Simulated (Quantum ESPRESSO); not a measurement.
# CaMg (P4/nmm) in Quantum ESPRESSO: reference runs

Aim: a first look at CaMg with PBE, on the cell as given.

Everything below comes from runs of Quantum ESPRESSO 7.5. Logs are shortened: lines on timing, memory, paths and dates and some standing lists are left out, and cuts for length are marked.

## (1) The crystal as given

It takes space group P4/nmm (No. 129, tetragonal). The conventional cell has a = 3.451 Å, b = 3.451 Å, c = 6.628 Å, α = 90.00°, β = 90.00°, γ = 90.00°. Ca (site symmetry 4mm) is surrounded by 5 Mg at 2.92 to 3.14 Å and 4 Ca at 3.08 Å. Mg (site symmetry 4mm) has 4 Mg at 2.88 Å and 5 Ca at 2.92 to 3.14 Å as nearest neighbours.

The cell was built by a generator and needn't be a form met in nature.

## (2) Single point, PBE

The input, pw.in:

```
&CONTROL
  calculation = 'scf'
  prefix = 'pwscf'
  outdir = './tmp'
  pseudo_dir = './pseudo'
  tprnfor = .true.
  tstress = .true.
  disk_io = 'low'
/
&SYSTEM
  ibrav = 0
  nat = 4
  ntyp = 2
  ecutwfc = 55
  ecutrho = 440
  nbnd = 19
  occupations = 'smearing'
  smearing = 'fd'
  degauss = 0.00367493
/
&ELECTRONS
  conv_thr = 8d-10
  electron_maxstep = 120
  mixing_beta = 0.5
/
ATOMIC_SPECIES
Ca    40.0780 Ca_pbe_v1.uspp.F.UPF
Mg    24.3050 Mg.pbe-n-kjpaw_psl.0.3.0.UPF
CELL_PARAMETERS angstrom
   3.4511981800    0.0000000000    0.0000000000
   0.0000000000    3.4511981800    0.0000000000
   0.0000000000    0.0000000000    6.6280401500
ATOMIC_POSITIONS crystal
Ca     0.0000000000    0.5000000000    0.8584624500
Ca     0.5000000000    0.0000000000    0.1415375500
Mg     0.0000000000    0.5000000000    0.3841118500
Mg     0.5000000000    0.0000000000    0.6158881500
K_POINTS automatic
8 8 4 0 0 0
```

The input, pp_density.in:

```
&INPUTPP
  prefix = 'pwscf'
  outdir = './tmp'
  filplot = 'density.dat'
  plot_num = 0
/
&PLOT
  nfile = 1
  filepp(1) = 'density.dat'
  iflag = 3
  output_format = 6
  fileout = 'density.cube'
/
```

The input, pp_potential.in:

```
&INPUTPP
  prefix = 'pwscf'
  outdir = './tmp'
  filplot = 'potential.dat'
  plot_num = 11
/
&PLOT
  nfile = 1
  filepp(1) = 'potential.dat'
  iflag = 3
  output_format = 6
  fileout = 'potential.cube'
/
```

Potentials or basis: SSSP 1.3 efficiency PBE.

Started as:

```sh
> OMP_NUM_THREADS=1 pw.x -in pw.in > pw.out
> OMP_NUM_THREADS=1 pp.x -in pp_density.in > pp_density.out
> OMP_NUM_THREADS=1 pp.x -in pp_potential.in > pp_potential.out
```

pw.out:

```text
This program is part of the open-source Quantum ESPRESSO suite
     for quantum simulation of materials; please cite
         "P. Giannozzi et al., J. Phys.:Condens. Matter 21 395502 (2009);
         "P. Giannozzi et al., J. Phys.:Condens. Matter 29 465901 (2017);
         "P. Giannozzi et al., J. Chem. Phys. 152 154105 (2020);
     in publications or presentations arising from this work. More details at

     file Mg.pbe-n-kjpaw_psl.0.3.0.UPF: wavefunction(s)  3S renormalized
     Message from routine setup:
     using ibrav=0 with symmetry is DISCOURAGED, use correct ibrav instead

     G-vector sticks info
     --------------------
     sticks:   dense  smooth     PW     G-vecs:    dense   smooth      PW
     Sum        1481     749    221                83051    29383    4869

     Using Slab Decomposition

     bravais-lattice index     =            0
     lattice parameter (alat)  =       6.5218  a.u.
     unit-cell volume          =     532.7476 (a.u.)^3
     number of atoms/cell      =            4
     number of atomic types    =            2
     number of electrons       =        24.00
     number of Kohn-Sham states=           19
     kinetic-energy cutoff     =      55.0000  Ry
     charge density cutoff     =     440.0000  Ry
     scf convergence threshold =      8.0E-10
     mixing beta               =       0.5000
     number of iterations used =            8  plain     mixing
     Exchange-correlation= SLA  PW   PBX  PBC
                           (   1   4   3   4   0   0   0)

     celldm(1)=   6.521819  celldm(2)=   0.000000  celldm(3)=   0.000000
     celldm(4)=   0.000000  celldm(5)=   0.000000  celldm(6)=   0.000000

     crystal axes: (cart. coord. in units of alat)
               a(1) = (   1.000000   0.000000   0.000000 )
               a(2) = (   0.000000   1.000000   0.000000 )
               a(3) = (   0.000000   0.000000   1.920504 )

     reciprocal axes: (cart. coord. in units 2 pi/alat)
               b(1) = (  1.000000  0.000000  0.000000 )
               b(2) = (  0.000000  1.000000  0.000000 )
               b(3) = (  0.000000  0.000000  0.520697 )

     PseudoPot. # 1 for Ca read from file:
     Ca_pbe_v1.uspp.F.UPF
     Pseudo is Ultrasoft + core correction, Zval = 10.0
     Generated by new atomic code, or converted to UPF format
     Using radial grid of  845 points,  6 beta functions with:
                l(1) =   0
                l(2) =   0
                l(3) =   1
                l(4) =   1
                l(5) =   2
                l(6) =   2
     Q(r) pseudized with  8 coefficients,  rinner =    1.500   1.500   1.500
                                                       1.500   1.500

     PseudoPot. # 2 for Mg read from file:
     Mg.pbe-n-kjpaw_psl.0.3.0.UPF
     Pseudo is Projector augmented-wave + core cor, Zval =  2.0
     Generated using "atomic" code by A. Dal Corso  v.5.0.99 svn rev. 10869
     Shape of augmentation charge: PSQ
     Using radial grid of 1129 points,  4 beta functions with:
                l(1) =   0
                l(2) =   0
                l(3) =   1
                l(4) =   1
     Q(r) pseudized with 0 coefficients

     atomic species   valence    mass     pseudopotential
     Ca               10.00    40.07800     Ca( 1.00)
     Mg                2.00    24.30500     Mg( 1.00)

     16 Sym. Ops., with inversion, found ( 8 have fractional translation)

   Cartesian axes

     site n.     atom                  positions (alat units)
         1        Ca     tau(   1) = (   0.0000000   0.5000000   1.6486806  )
         2        Ca     tau(   2) = (   0.5000000   0.0000000   0.2718234  )
         3        Mg     tau(   3) = (   0.0000000   0.5000000   0.7376884  )
         4        Mg     tau(   4) = (   0.5000000   0.0000000   1.1828157  )

     number of k points=    45  Fermi-Dirac smearing, width (Ry)=  0.0037
                       cart. coord. in units 2pi/alat
        k(    1) = (   0.0000000   0.0000000   0.0000000), wk =   0.0078125
        k(    2) = (   0.0000000   0.0000000   0.1301742), wk =   0.0156250
        k(    3) = (   0.0000000   0.0000000  -0.2603483), wk =   0.0078125
        k(    4) = (   0.0000000   0.1250000   0.0000000), wk =   0.0312500
        k(    5) = (   0.0000000   0.1250000   0.1301742), wk =   0.0625000
        k(    6) = (   0.0000000   0.1250000  -0.2603483), wk =   0.0312500
[... 37 lines left out ...]
        k(   44) = (  -0.5000000  -0.5000000   0.1301742), wk =   0.0156250
        k(   45) = (  -0.5000000  -0.5000000  -0.2603483), wk =   0.0078125

     Dense  grid:    83051 G-vectors     FFT dimensions: (  48,  48,  90)

     Smooth grid:    29383 G-vectors     FFT dimensions: (  32,  32,  60)

     Initial potential from superposition of free atoms

     starting charge      23.9872, renormalised to      24.0000
     Starting wfcs are   28 randomized atomic wfcs

     Self-consistent Calculation

     iteration #  1     ecut=    55.00 Ry     beta= 0.50
     Davidson diagonalization with overlap
     ethr =  1.00E-02,  avg # of iterations =  2.6

     total energy              =    -216.73099983 Ry
     estimated scf accuracy    <       0.29630122 Ry

     iteration #  2     ecut=    55.00 Ry     beta= 0.50
     Davidson diagonalization with overlap
     ethr =  1.23E-03,  avg # of iterations =  4.2
[... 18 lines left out ...]
     iteration #  5     ecut=    55.00 Ry     beta= 0.50
     Davidson diagonalization with overlap
     ethr =  8.40E-06,  avg # of iterations =  4.4

     total energy              =    -216.89386813 Ry
     estimated scf accuracy    <       0.00012417 Ry

     iteration #  6     ecut=    55.00 Ry     beta= 0.50
     Davidson diagonalization with overlap
     c_bands:  1 eigenvalues not converged
     ethr =  5.17E-07,  avg # of iterations =  6.7

     total energy              =    -216.89393594 Ry
     estimated scf accuracy    <       0.00008160 Ry

     iteration #  7     ecut=    55.00 Ry     beta= 0.50
     Davidson diagonalization with overlap
     ethr =  3.40E-07,  avg # of iterations =  2.0

     total energy              =    -216.89394347 Ry
     estimated scf accuracy    <       0.00000524 Ry
[... 19 lines left out ...]
     total energy              =    -216.89394662 Ry
     estimated scf accuracy    <          8.5E-09 Ry

     iteration # 11     ecut=    55.00 Ry     beta= 0.50
     Davidson diagonalization with overlap
     ethr =  3.55E-11,  avg # of iterations =  3.4

     End of self-consistent calculation

          k = 0.0000 0.0000 0.0000 (  3725 PWs)   bands (ev):

   -32.1601 -31.9811 -13.4806 -13.2182 -13.2182 -13.0655 -12.8912 -12.8912
     1.8662   5.5809   6.0661   8.4351   9.4597  10.9623  11.3453  11.3453
    12.8327  12.9462  12.9462

          k = 0.0000 0.0000 0.1302 (  3662 PWs)   bands (ev):

   -32.1600 -31.9812 -13.4770 -13.2181 -13.2181 -13.0701 -12.8914 -12.8914
     2.0551   4.5893   6.8701   8.4952   9.7386  10.7153  11.4720  11.4720
    12.4637  12.4637  12.8421
[... 67 lines left out ...]
          k = 0.0000-0.5000 0.1302 (  3678 PWs)   bands (ev):

   -32.0440 -32.0440 -13.5821 -13.5821 -13.0275 -13.0275 -13.0119 -13.0119
     5.0154   5.0154   7.3523   7.3523   9.0880   9.0880  10.9423  10.9423
    11.1277  11.1277  13.4877

          k = 0.0000-0.5000-0.2603 (  3688 PWs)   bands (ev):

   -32.0440 -32.0440 -13.5837 -13.5837 -13.0275 -13.0275 -13.0103 -13.0103
     5.0752   5.0752   7.1705   7.1705   9.2349   9.2349  10.8993  10.8993
    11.0619  11.0619  13.6711

          k = 0.1250 0.1250 0.0000 (  3671 PWs)   bands (ev):

   -32.1394 -31.9863 -13.4784 -13.2967 -13.2716 -12.9861 -12.9596 -12.9165
     2.2933   5.9302   6.4666   8.5313   9.4741  10.3039  10.6349  11.3468
    11.4144  12.6129  12.8553
[... 55 lines left out ...]
          k = 0.1250-0.5000 0.1302 (  3672 PWs)   bands (ev):

   -32.0401 -32.0401 -13.5683 -13.5683 -13.1071 -13.1071 -12.9792 -12.9792
     5.1829   5.1829   7.5086   7.5086   9.0809   9.0809  10.6372  10.6372
    11.0236  11.0236  13.6525

          k = 0.1250-0.5000-0.2603 (  3680 PWs)   bands (ev):

   -32.0401 -32.0401 -13.5697 -13.5697 -13.1066 -13.1066 -12.9783 -12.9783
     5.2581   5.2581   7.2727   7.2727   9.2787   9.2787  10.6995  10.6995
    10.8625  10.8625  13.9174

          k = 0.2500 0.2500 0.0000 (  3651 PWs)   bands (ev):

   -32.0892 -31.9991 -13.4924 -13.3983 -13.3423 -13.0946 -12.9773 -12.9366
     3.4784   6.8319   7.4928   8.3272   8.9068   9.4093   9.9949  10.1608
    10.9596  11.8298  12.2142
[... 37 lines left out ...]
          k = 0.2500-0.5000 0.1302 (  3674 PWs)   bands (ev):

   -32.0308 -32.0308 -13.5456 -13.5456 -13.1987 -13.1987 -12.9885 -12.9885
     5.6563   5.6563   7.7543   7.7543   9.1369   9.1369  10.2031  10.2031
    10.6000  10.6000  13.7634

          k = 0.2500-0.5000-0.2603 (  3656 PWs)   bands (ev):

   -32.0308 -32.0308 -13.5463 -13.5463 -13.1987 -13.1987 -12.9880 -12.9880
     5.7769   5.7769   7.4261   7.4261   9.4207   9.4207  10.2614  10.2614
    10.4452  10.4452  13.6351

          k = 0.3750 0.3750 0.0000 (  3661 PWs)   bands (ev):

   -32.0386 -32.0121 -13.5421 -13.5221 -13.2855 -13.1813 -13.0378 -12.9858
     5.1902   7.1296   7.5499   8.0870   8.9007   9.4345   9.6231   9.8639
    10.3135  10.7549  13.3116
[... 19 lines left out ...]
          k = 0.3750-0.5000 0.1302 (  3666 PWs)   bands (ev):

   -32.0215 -32.0215 -13.5552 -13.5552 -13.2229 -13.2229 -13.0308 -13.0308
     6.3484   6.3484   7.6383   7.6383   9.3171   9.3171   9.8506   9.8506
    10.1576  10.1576  13.7708

          k = 0.3750-0.5000-0.2603 (  3660 PWs)   bands (ev):

   -32.0215 -32.0215 -13.5551 -13.5551 -13.2232 -13.2232 -13.0308 -13.0308
     6.5330   6.5330   7.4256   7.4256   9.3878   9.3878   9.5839   9.5839
    10.3156  10.3156  13.5129

          k =-0.5000-0.5000 0.0000 (  3644 PWs)   bands (ev):

   -32.0176 -32.0176 -13.5725 -13.5725 -13.2042 -13.2042 -13.0628 -13.0628
     6.8091   6.8091   7.2436   7.2436   9.7607   9.7607   9.7672   9.7672
     9.9000   9.9000  13.8772

          k =-0.5000-0.5000 0.1302 (  3668 PWs)   bands (ev):

   -32.0176 -32.0176 -13.5722 -13.5722 -13.2044 -13.2044 -13.0632 -13.0632
     6.9762   6.9762   7.2351   7.2351   9.4173   9.4173   9.4675   9.4675
    10.1938  10.1938  14.1371

          k =-0.5000-0.5000-0.2603 (  3656 PWs)   bands (ev):

   -32.0176 -32.0176 -13.5718 -13.5718 -13.2046 -13.2046 -13.0636 -13.0636
     7.1995   7.1995   7.2267   7.2267   8.9401   8.9401   9.3695   9.3695
    10.4440  10.4440  13.7929

     the Fermi energy is     8.5667 ev

!    total energy              =    -216.89394662 Ry
     estimated scf accuracy    <          4.0E-10 Ry
     smearing contrib. (-TS)   =      -0.00139837 Ry
     internal energy E=F+TS    =    -216.89254825 Ry

     The total energy is F=E-TS. E is the sum of the following terms:
     one-electron contribution =     -78.81692241 Ry
     hartree contribution      =      46.13023421 Ry
     xc contribution           =     -27.54613991 Ry
     ewald contribution        =     -93.98511687 Ry
     one-center paw contrib.   =     -62.67460328 Ry

     convergence has been achieved in  11 iterations

     Forces acting on atoms (cartesian axes, Ry/au):

     atom    1 type  1   force =     0.00000000    0.00000000   -0.00883158
     atom    2 type  1   force =     0.00000000    0.00000000    0.00883158
     atom    3 type  2   force =     0.00000000    0.00000000    0.01892922
     atom    4 type  2   force =     0.00000000    0.00000000   -0.01892922

     Total force =     0.029540     Total SCF correction =     0.000034

     Computing stress (Cartesian axis) and pressure

          total   stress  (Ry/bohr**3)                   (kbar)     P=      247.39
   0.00172980   0.00000000   0.00000000          254.46        0.00        0.00
   0.00000000   0.00172980   0.00000000            0.00      254.46        0.00
   0.00000000   0.00000000   0.00158566            0.00        0.00      233.26

=------------------------------------------------------------------------------=
   JOB DONE.
=------------------------------------------------------------------------------=
```

It took 39 s on 1 thread of Intel Xeon 6975P-C (Granite Rapids), shared host; peak memory 0.38 GiB.

What came out:

```yaml
Free_energy: -2950.9925 eV
Pressure: 24.7 GPa
Largest_force: 0.487 eV/Å
Band_gap_on_the_k_mesh: none (metal or under the smearing width)
```

Forces in eV/Å, atoms in the order of the input:
```
Ca   0.000  0.000 -0.227
Ca   0.000  0.000  0.227
Mg   0.000  0.000  0.487
Mg   0.000  0.000 -0.487
```

Levels at points of the mesh, in eV from the Fermi level:
| k point | band 9 | band 10 | band 11 | band 12 | band 13 | band 14 | band 15 | band 16 |
| --- | --- | --- | --- | --- | --- | --- | --- | --- |
| (0.00, 0.00, 0.00) | -6.70 | -2.99 | -2.50 | -0.13 | 0.89 | 2.40 | 2.78 | 2.78 |
| (0.00, 0.00, -0.50) | -6.24 | -4.62 | -1.34 | 0.00 | 1.51 | 1.92 | 3.21 | 3.21 |
| (0.00, -0.50, 0.00) | -3.61 | -3.61 | -1.01 | -1.01 | 0.34 | 0.34 | 2.42 | 2.42 |
| (0.00, -0.50, -0.50) | -3.49 | -3.49 | -1.40 | -1.40 | 0.67 | 0.67 | 2.33 | 2.33 |
| (-0.50, -0.50, 0.00) | -1.76 | -1.76 | -1.32 | -1.32 | 1.19 | 1.19 | 1.20 | 1.20 |
| (-0.50, -0.50, -0.50) | -1.37 | -1.37 | -1.34 | -1.34 | 0.37 | 0.37 | 0.80 | 0.80 |

Caveat: so large a pressure means that the cell lies far from this level's equilibrium, or that cutoff or potentials fall short.
